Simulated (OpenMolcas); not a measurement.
**C2H5ClSi (SMILES ClC1C[SiH2]1), step by step**

Wanted: a single-point energy (HF/ANO-RCC-MB), then a single-point energy (CASSCF(2,2)/ANO-RCC-VDZP), then the energy along one coordinate (CASPT2(2,2)/ANO-RCC-VDZP), then the energy along one coordinate (SC-NEVPT2(2,2)/ANO-RCC-VDZP), then an energy scan (MC-PDFT[tPBE](2,2)/ANO-RCC-VDZP) of C2H5ClSi. 

The results are computed with OpenMolcas 26.06.

## Step 1: The molecule

C2H5ClSi has 9 atoms, charge 0, and is taken as a singlet. As SMILES, `ClC1C[SiH2]1`. The shape is that of a PBE0-D4/def2-TZVP optimisation.

Bond lengths: Cl1–C2 1.761 Å, C2–C3 1.532 Å, C2–Si4 1.855 Å, C3–Si4 1.853 Å, C2–H5 1.084 Å, C3–H6 1.086 Å, C3–H7 1.085 Å, Si4–H8 1.475 Å, Si4–H9 1.478 Å. Some angles: Cl1–C2–C3 117.2°, Cl1–C2–Si4 122.4°, C3–C2–Si4 65.5°, C2–C3–Si4 65.7°, C2–Si4–C3 48.8°, Cl1–C2–H5 110.3°, C3–C2–H5 115.4°, Si4–C2–H5 119.3°, C2–C3–H6 115.0°, C2–C3–H7 116.2°.

## Step 2: A single-point energy at HF/ANO-RCC-MB (DKH2) (run 1)

The input, mol.xyz:

```xyz
9

Cl    -0.610200    -0.416600    -2.254300
C     -0.442600     0.373500    -0.689900
C      0.930400     0.305100    -0.014300
Si    -0.417500    -0.575100     0.903900
H     -0.899600     1.356600    -0.714500
H      1.659300    -0.322300    -0.518200
H      1.345700     1.248900     0.324100
H     -0.452800    -2.048100     0.838700
H     -1.023900     0.031800     2.107300
```

The input, step1.input:

```
&gateway
coord
mol.xyz
basis
ANO-RCC-MB
group
NoSym
&seward
&scf
prorbitals
0
&localisation
occupied
freeze
pipek-mezey
&localisation
fileorb
$Project.LocOrb
virtual
pipek-mezey
```

Command:

```
$ export MOLCAS_MEM=1860
$ pymolcas step1.input > step1.log
```

Log:

```text
--- Start Module: gateway ---
[...]
--- Stop Module: gateway /rc=_RC_ALL_IS_WELL_ ---
[...]
      Basis functions           33
[...]
       Convergence after  10 Iterations
[...]
::    Total SCF energy                               -828.8777922954
[...]
      Total spin, S                                     0.0000000000
[...]
      Total electronic charge=   48.000000
      Total            charge=   -0.000000
[...]
      Dipole Moment (debye):
      Origin of the operator (angstrom)=   -0.2884   -0.2418   -0.6516
                   X=  3.5907E-01               Y=  6.0181E-01               Z=  2.1884E+00           Total=  2.2979E+00
      Quadrupole Moment (debye*angstrom):
[...]
--- Start Module: localisation ---
[...]
--- Stop Module: localisation /rc=_RC_ALL_IS_WELL_ ---
--- Start Module: localisation ---
[...]
--- Stop Module: localisation /rc=_RC_ALL_IS_WELL_ ---
[...]
```

It took 3.6 s on 1 thread of Arm Neoverse V1, shared host; peak memory 0.41 GiB.

## Step 3: The energy at CASSCF(2,2)/ANO-RCC-VDZP (DKH2, RICD fitting) (run 2)

mol.xyz is that of step 2.

The input, step2.input:

```
&GATEWAY
 Coord=mol.xyz
 Basis=ANO-RCC-MB
 Group=NoSym

&SEWARD

&RASSCF
 FileOrb=$CurrDir/step1.LocOrb
 Alter=2
 1 19 24
 1 25 26
 Spin=1
 Nactel=2 0 0
 Inactive=23
 Ras2=2
 OrbListing=Nothing
>>> COPY $Project.RunFile RUNFIL1
>>> COPY $Project.RasOrb INPORB

&GATEWAY
 Coord=mol.xyz
 Basis=ANO-RCC-VDZP
 Group=NoSym
 RICD

&SEWARD
>>> COPY $Project.RunFile RUNFIL2

&EXPBAS

&RASSCF
 FileOrb=$Project.ExpOrb
 Spin=1
 Nactel=2 0 0
 Inactive=23
 Ras2=2
 OrbListing=Nothing
 OrbAppear=Compact
```

Command:

```
$ export MOLCAS_MEM=1860
$ pymolcas step2.input > step2.log
```

Log:

```text
--- Start Module: gateway ---
[...]
      Basis functions           33
[...]
      Number of active orbitals                  2
[...]
      Spin quantum number                      0.0
[...]
      Active orbitals                            2
[...]
      Number of CSFs                             3
[...]
      Number of root(s) required                 1
[...]
      Convergence after 11 iterations
[...]
      printout of CI-coefficients larger than  0.05 for root  1
      energy=    -828.893999
      conf/sym  11     Coeff  Weight
             1  20   0.99280 0.98565
             3  02  -0.11978 0.01435
      Natural orbitals and occupation numbers for root  1
      sym 1:   1.971304   0.028696
      ************************************************************************************************************************
      *                                                    Final results                                                     *
[...]
::    RASSCF root number  1 Total energy:   -828.89399899
[...]
      Basis functions           89
[...]
      Convergence after 15 iterations
[...]
      Natural orbitals and occupation numbers for root  1
      sym 1:   1.975682   0.024318
      ************************************************************************************************************************
      *                                                    Final results                                                     *
[...]
::    RASSCF root number  1 Total energy:   -829.13489763
[...]
      Total electronic charge=   48.000000
      Total            charge=   -0.000000
[...]
      Dipole Moment (debye):
      Origin of the operator (angstrom)=   -0.2884   -0.2418   -0.6516
                   X=  2.8850E-01               Y=  4.6053E-01               Z=  2.2069E+00           Total=  2.2728E+00
      Quadrupole Moment (debye*angstrom):
[...]
```

It took 11 s on 1 thread of Arm Neoverse V1, shared host; peak memory 0.41 GiB.

## Step 4: An energy scan at CASPT2(2,2)/ANO-RCC-VDZP (DKH2, RICD fitting, ipea shift 0.25 Eh, pt2 variant SS) (run 3)

The input, step3.input:

```
>>> COPY $CurrDir/step2.RasOrb $Project.RasOrb
>>> ForEach K in (1, 2, 3, 4, 5, 6, 7, 8, 9)
&gateway
coord=$CurrDir/point$K.xyz
basis=ANO-RCC-VDZP
group=NoSym
ricd
&seward
&rasscf
fileorb=$Project.RasOrb
spin=1
nactel=2 0 0
inactive=23
ras2=2
orblisting=Nothing
orbappear=Compact
&caspt2
imaginary=0.2
frozen=12
>>> EndDo
```

Command:

```
$ export MOLCAS_MEM=1860
$ pymolcas step3.input > step3.log
```

Log:

```text
[...]
      Basis functions           89
[...]
      Number of active orbitals                  2
[...]
      Spin quantum number                      0.0
[...]
      Active orbitals                            2
[...]
      Number of CSFs                             3
[...]
      Number of root(s) required                 1
[...]
      Convergence after 13 iterations
[...]
      printout of CI-coefficients larger than  0.05 for root  1
      energy=    -829.109504
      conf/sym  11     Coeff  Weight
             1  20   0.99665 0.99332
             3  02  -0.08175 0.00668
      Natural orbitals and occupation numbers for root  1
      sym 1:   1.986635   0.013365
      ************************************************************************************************************************
      *                                                    Final results                                                     *
[...]
::    RASSCF root number  1 Total energy:   -829.10950374
[...]
::    CASPT2 Root  1     Total energy:   -829.62309965
[...]
      Convergence after 13 iterations
[...]
      Natural orbitals and occupation numbers for root  1
      sym 1:   1.975653   0.024347
      ************************************************************************************************************************
      *                                                    Final results                                                     *
[...]
      Convergence after 20 iterations
[...]
      Convergence after 22 iterations
[...]
      Convergence after 10 iterations
[...]
::    RASSCF root number  1 Total energy:   -829.02251020
[...]
::    CASPT2 Root  1     Total energy:   -829.51234642
[...]
      Convergence after 11 iterations
[...]
::    RASSCF root number  1 Total energy:   -829.02171862
[...]
      Reference weight:           0.83381
[...]
::    CASPT2 Root  1     Total energy:   -829.51057647
[...]
```

Wall time 77 s (1 thread of Arm Neoverse V1, shared host); peak memory 0.081 GiB.

The scan, from its lowest point:

```tsv
C2–Cl1 (Å)	energy (kJ/mol)
1.585	57.0
1.761	0.0
1.937	16.6
2.201	86.8
2.553	185.5
2.993	275.0
3.521	328.7
4.225	347.8
5.282	352.5
```

## Step 5: The energy along one coordinate at SC-NEVPT2(2,2)/ANO-RCC-VDZP (DKH2, RICD fitting, pt2 variant SC-NEVPT2) (run 4)

The input, step4.input:

```
* C2H5ClSi NEVPT2
>>> COPY $CurrDir/step2.RasOrb $Project.RasOrb
>>> ForEach K in (1, 2, 3, 4, 5, 6, 7, 8, 9)

&GATEWAY
  COORD=$CurrDir/point$K.xyz
  BASIS=ANO-RCC-VDZP
  GROUP=NoSym
  RICD

&SEWARD

&RASSCF
  FILEORB=$Project.RasOrb
  SPIN=1
  NACTEL=2 0 0
  INACTIVE=23
  RAS2=2
  ORBLISTING=Nothing
  ORBAPPEAR=Compact

&CASPT2
  SC-NEVPT2
  FROZEN=12
>>> EndDo
```

Command:

```
$ export MOLCAS_MEM=1860
$ pymolcas step4.input > step4.log
```

Log:

```text
--- Start Module: gateway ---
[...]
      Basis functions           89
[...]
      Number of active orbitals                  2
[...]
      Spin quantum number                      0.0
[...]
      Active orbitals                            2
[...]
      Number of CSFs                             3
[...]
      Number of root(s) required                 1
[...]
      Convergence after 13 iterations
[...]
      printout of CI-coefficients larger than  0.05 for root  1
      energy=    -829.109504
      conf/sym  11     Coeff  Weight
             1  20   0.99665 0.99332
             3  02  -0.08175 0.00668
      Natural orbitals and occupation numbers for root  1
      sym 1:   1.986635   0.013365
      ************************************************************************************************************************
      *                                                    Final results                                                     *
[...]
::    RASSCF root number  1 Total energy:   -829.10950374
[...]
::    SC-NEVPT2 Root  1     Total energy:   -829.61823070
[...]
      Convergence after 13 iterations
[...]
      Natural orbitals and occupation numbers for root  1
      sym 1:   1.975653   0.024347
      ************************************************************************************************************************
      *                                                    Final results                                                     *
[...]
      Convergence after 20 iterations
[...]
      Convergence after 22 iterations
[...]
      Convergence after 10 iterations
[...]
::    RASSCF root number  1 Total energy:   -829.02251020
[...]
::    SC-NEVPT2 Root  1     Total energy:   -829.50792562
[...]
      Convergence after 11 iterations
[...]
::    RASSCF root number  1 Total energy:   -829.02171862
[...]
::    SC-NEVPT2 Root  1     Total energy:   -829.50630340
[...]
```

Run time: 74 s. Hardware: 1 thread of Arm Neoverse V1, shared host; peak memory 0.082 GiB.

The scan, from its lowest point:

```tsv
C2–Cl1 (Å)	energy (kJ/mol)
1.585	64.6
1.761	0.0
1.937	12.7
2.201	82.2
2.553	184.2
2.993	280.4
3.521	336.1
4.225	354.2
5.282	358.5
```

## Step 6: The energy along one coordinate at MC-PDFT[tPBE](2,2)/ANO-RCC-VDZP (DKH2, RICD fitting) (run 5)

The input, step5.inp:

```
>>> COPY $CurrDir/step2.RasOrb $Project.RasOrb
>>> ForEach K in (1, 2, 3, 4, 5, 6, 7, 8, 9)

&GATEWAY
 Coord=$CurrDir/point$K.xyz
 Basis=ANO-RCC-VDZP
 Group=NoSym
 RICD

&SEWARD

&RASSCF
 FileOrb=$Project.RasOrb
 Spin=1
 Nactel=2 0 0
 Inactive=23
 Ras2=2
 OrbListing=Nothing
 OrbAppear=Compact

&MCPDFT
 KSDFT=T:PBE
>>> EndDo
```

Command:

```
$ export MOLCAS_MEM=1860
$ pymolcas step5.inp > step5.log
```

Log:

```text
--- Start Module: gateway ---
[...]
      Basis functions           89
[...]
      Number of active orbitals                  2
[...]
      Spin quantum number                      0.0
[...]
      Active orbitals                            2
[...]
      Number of CSFs                             3
[...]
      Number of root(s) required                 1
[...]
      Convergence after 13 iterations
[...]
      printout of CI-coefficients larger than  0.05 for root  1
      energy=    -829.109504
      conf/sym  11     Coeff  Weight
             1  20   0.99665 0.99332
             3  02  -0.08175 0.00668
      Natural orbitals and occupation numbers for root  1
      sym 1:   1.986635   0.013365
      ************************************************************************************************************************
      *                                                    Final results                                                     *
[...]
::    RASSCF root number  1 Total energy:   -829.10950374
[...]
::    MCPDFT root number  1 Total energy:   -830.47714987
[...]
      Convergence after 13 iterations
[...]
      Natural orbitals and occupation numbers for root  1
      sym 1:   1.975653   0.024347
      ************************************************************************************************************************
      *                                                    Final results                                                     *
[...]
      Convergence after 20 iterations
[...]
      Convergence after 22 iterations
[...]
      Convergence after 10 iterations
[...]
::    RASSCF root number  1 Total energy:   -829.02251020
[...]
::    MCPDFT root number  1 Total energy:   -830.34835547
[...]
      Convergence after 11 iterations
[...]
::    RASSCF root number  1 Total energy:   -829.02171862
[...]
::    MCPDFT root number  1 Total energy:   -830.34700766
[...]
```

Run time: 83 s. Hardware: 1 thread of Arm Neoverse V1, shared host; peak memory 0.082 GiB.

The scan, from its lowest point:

```tsv
C2–Cl1 (Å)	energy (kJ/mol)
1.585	51.5
1.761	0.0
1.937	18.7
2.201	89.8
2.553	190.9
2.993	296.1
3.521	367.2
4.225	389.7
5.282	393.2
```

## Step 7: What came out

```
                                                         quantity          value
                               run 1, HF/ANO-RCC-MB: total energy  -828.87779 Eh
                              run 1, HF/ANO-RCC-MB: dipole moment         2.30 D
                                run 1, HF/ANO-RCC-MB: HOMO energy      -10.81 eV
                                run 1, HF/ANO-RCC-MB: LUMO energy        4.32 eV
                              run 1, HF/ANO-RCC-MB: HOMO–LUMO gap       15.13 eV
                    run 2, CASSCF(2,2)/ANO-RCC-VDZP: total energy  -829.13490 Eh
  run 2, CASSCF(2,2)/ANO-RCC-VDZP: dipole moment (CASSCF density)         2.27 D
       run 3, CASPT2(2,2)/ANO-RCC-VDZP: lowest energy of the scan  -829.64482 Eh
    run 4, SC-NEVPT2(2,2)/ANO-RCC-VDZP: lowest energy of the scan  -829.64284 Eh
run 5, MC-PDFT[tPBE](2,2)/ANO-RCC-VDZP: lowest energy of the scan  -830.49677 Eh
```

**Reading.** Mulliken charges (run 1, HF/ANO-RCC-MB) run from -0.53 on C3 to +0.55 on Si4. Mulliken charges (run 2, CASSCF(2,2)/ANO-RCC-VDZP) run from -0.17 on Cl1 to +0.53 on Si4.
